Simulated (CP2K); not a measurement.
**PM6 run of C2H2FI (SMILES F/C=C\I)**

What is the vertical electron affinity of C2H2FI at PM6? 

The results are computed with CP2K 2026.2.

2 further runs of the same task are left out: 2 set aside as unsound or not needed.

## 1. The structure to begin with

C2H2FI: 6 atoms, total charge 0, spin state singlet. As SMILES, `F/C=C\I`. The shape is that of a PBE0-D4/def2-TZVP optimisation.

Bond lengths: F1–C2 1.327 Å, C2–C3 1.319 Å, C3–I4 2.062 Å, C2–H5 1.085 Å, C3–H6 1.080 Å. Angles: F1–C2–C3 123.6°, C2–C3–I4 123.8°, F1–C2–H5 113.0°, C3–C2–H5 123.4°, C2–C3–H6 120.1°, I4–C3–H6 116.1°.

## 2. The energy at PM6

molecule.inp

```
&FORCE_EVAL
  METHOD QS
  &DFT
    &QS
      METHOD PM6
      EPS_DEFAULT 1.0E-10
      &SE
        &COULOMB
          CUTOFF [angstrom] 50
          RC_RANGE [angstrom] 0
        &END COULOMB
        &EXCHANGE
          CUTOFF [angstrom] 50
          RC_RANGE [angstrom] 0
        &END EXCHANGE
      &END SE
    &END QS
    &POISSON
      PERIODIC NONE
      POISSON_SOLVER ANALYTIC
    &END POISSON
    &SCF
      SCF_GUESS ATOMIC
      EPS_SCF 1.0E-06
      MAX_SCF 100
      ADDED_MOS 8
      &DIAGONALIZATION
        ALGORITHM STANDARD
      &END DIAGONALIZATION
      &MIXING
        METHOD DIRECT_P_MIXING
        ALPHA 0.4
      &END MIXING
    &END SCF
    &PRINT
      &MOMENTS
        PERIODIC F
        REFERENCE COM
        MAX_MOMENT 1
      &END MOMENTS
      &MO ON
        ENERGIES T
        OCCUPATION_NUMBERS T
        NDIGITS 6
        &EACH
          QS_SCF 0
        &END EACH
        ADD_LAST NUMERIC
      &END MO
      &HIRSHFELD OFF
      &END HIRSHFELD
    &END PRINT
  &END DFT
  &SUBSYS
    &CELL
      ABC 11.9 9.7 10.7
      PERIODIC NONE
    &END CELL
    &COORD
      SCALED T
      F    0.57318067   0.41402577   0.37227103
      C    0.58008824   0.49487113   0.47204673
      C    0.49500420   0.51911856   0.54796262
      I    0.33692857   0.43587113   0.52484112
      H    0.66307143   0.53901546   0.48473832
      H    0.50595378   0.58597423   0.62772897
    &END COORD
  &END SUBSYS
&END FORCE_EVAL

&GLOBAL
  PROJECT_NAME molecule
  RUN_TYPE ENERGY
  PRINT_LEVEL MEDIUM
&END GLOBAL
```

Run with:

```bash
$ OMP_NUM_THREADS=1 cp2k.psmp molecule.inp > molecule.out
```

Log:

```text
CP2K| version string:                                       CP2K version 2026.2
[...]
 GLOBAL| Method name                                                        CP2K
[...]
 GLOBAL| Run type                                                         ENERGY
[...]
                             - Atoms:                                          6
[...]
                             - Spherical basis functions:                     23
[...]
 Number of electrons:                                                         24
[...]
     1 P_Mix/Diag. 0.40E+00    0.0     0.70392850       -32.4503915831 -3.25E+01
[...]
    19 DIIS/Diag.  0.33E-06    0.0     0.00000043       -36.4210786793 -4.41E-12
  *** SCF run converged in    19 steps ***
  Core-core repulsion energy [eV]:                           1285.80724653999164
  Core Hamiltonian energy [eV]:                             -1626.31395885253005
  Two-electron integral energy [eV]:                        -1301.12248019995809
  Electronic energy [eV]:                                   -2276.87519895250944
  Total energy [eV]:                                         -991.06795241251768
  Atomic reference energy [eV]:                               990.44875975720959
  Heat of formation [kcal/mol]:                               -14.27892297620951
[...]
 SE_DIPOLE| Moment [Debye]         -1.04553840      -0.92825303      -0.81396451
 SE_DIPOLE| Derivative [a.u.]       0.00000000       0.00000000       0.00000000
 ENERGY| Total FORCE_EVAL ( QS ) energy [hartree]            -36.421078679309076
[...]
```

It took 1.2 s on 1 thread of AMD EPYC 7R43 (Zen 3), shared host; peak memory 0.18 GiB.

## 3. The doublet anion, same level

molecule.inp

```
&GLOBAL
 PROJECT_NAME molecule
 RUN_TYPE ENERGY
 PRINT_LEVEL MEDIUM
&END GLOBAL

&FORCE_EVAL
 METHOD QUICKSTEP
 &DFT
  CHARGE -1
  MULTIPLICITY 2
  UKS T
  ! Quickstep
  &QS
   METHOD PM6
   EPS_DEFAULT 1.0E-10
   &SE
    &COULOMB
     CUTOFF [angstrom] 50
     RC_RANGE [angstrom] 0
    &END COULOMB
    &EXCHANGE
     CUTOFF [angstrom] 50
     RC_RANGE [angstrom] 0
    &END EXCHANGE
   &END SE
  &END QS
  &POISSON
   PERIODIC NONE
   POISSON_SOLVER ANALYTIC
  &END POISSON
  &SCF
   SCF_GUESS ATOMIC
   EPS_SCF 1.0E-06
   MAX_SCF 40
   &OT
    MINIMIZER CG
    PRECONDITIONER FULL_ALL
   &END OT
   &OUTER_SCF
    EPS_SCF 1.0E-06
    MAX_SCF 5
   &END OUTER_SCF
  &END SCF
  &PRINT
   &MOMENTS
    PERIODIC F
    REFERENCE COM
    MAX_MOMENT 1
   &END MOMENTS
   &MO_CUBES
    NLUMO 5
    NHOMO -1
    WRITE_CUBE F
   &END MO_CUBES
   &HIRSHFELD OFF
   &END HIRSHFELD
  &END PRINT
 &END DFT
 &SUBSYS
  &CELL
   ABC 11.9 9.7 10.7
   PERIODIC NONE
  &END CELL
  &COORD
   SCALED T
   F    0.57318067   0.41402577   0.37227103
   C    0.58008824   0.49487113   0.47204673
   C    0.49500420   0.51911856   0.54796262
   I    0.33692857   0.43587113   0.52484112
   H    0.66307143   0.53901546   0.48473832
   H    0.50595378   0.58597423   0.62772897
  &END COORD
 &END SUBSYS
&END FORCE_EVAL
```

Run with:

```bash
$ OMP_NUM_THREADS=1 cp2k.psmp molecule.inp > molecule.out
```

Log:

```text
CP2K| version string:                                       CP2K version 2026.2
[...]
 GLOBAL| Method name                                                        CP2K
[...]
 GLOBAL| Run type                                                         ENERGY
[...]
                             - Atoms:                                          6
[...]
                             - Spherical basis functions:                     23
[...]
 Number of electrons:                                                         13
[...]
     1 OT CG       0.15E+00    0.0     0.18908400       -32.4634033909 -3.25E+01
[...]
     9 OT CG       0.82E+00    0.0     0.00000051       -36.4760352759 -4.67E-10
  *** SCF run converged in     9 steps ***
  Core-core repulsion energy [eV]:                           1285.80724653999164
  Core Hamiltonian energy [eV]:                             -1671.69046929432329
  Two-electron integral energy [eV]:                        -1213.36034940675745
  Electronic energy [eV]:                                   -2278.37064399770179
  Total energy [eV]:                                         -992.56339745771027
  Atomic reference energy [eV]:                               990.44875975720959
  Heat of formation [kcal/mol]:                               -48.76470770315253
[...]
 SE_DIPOLE| Moment [Debye]          0.83419071      -0.14644814      -0.60215828
 SE_DIPOLE| Derivative [a.u.]       0.00000000       0.00000000       0.00000000
 *** WARNING in qs_scf_post_se.F:140 :: Printing of MO cube files not ***
 *** implemented for Semi-Empirical method.                           ***
 ENERGY| Total FORCE_EVAL ( QS ) energy [hartree]            -36.476035275896585
[...]
```

Run time: 2.7 s. Hardware: 1 thread of AMD EPYC 7R43 (Zen 3), shared host; peak memory 0.18 GiB.

## 4. Results

At PM6:

| quantity | value |
| --- | --- |
| singlet C2H2FI: total energy | -36.42108 Eh |
| singlet C2H2FI: dipole moment | 1.62 D |
| singlet C2H2FI: HOMO energy | -9.78 eV |
| singlet C2H2FI: LUMO energy | -0.98 eV |
| singlet C2H2FI: HOMO–LUMO gap | 8.81 eV |
| singlet C2H2FI: heat of formation | -14.3 kcal/mol |
| doublet anion: total energy | -36.47604 Eh |
| doublet anion: heat of formation | -48.8 kcal/mol |
| vertical electron affinity (to the doublet anion) | 1.495 eV |

At fixed nuclei the extra electron is bound by 1.50 eV (144 kJ/mol). A minimal valence basis can't be trusted even for the sign of an electron affinity.
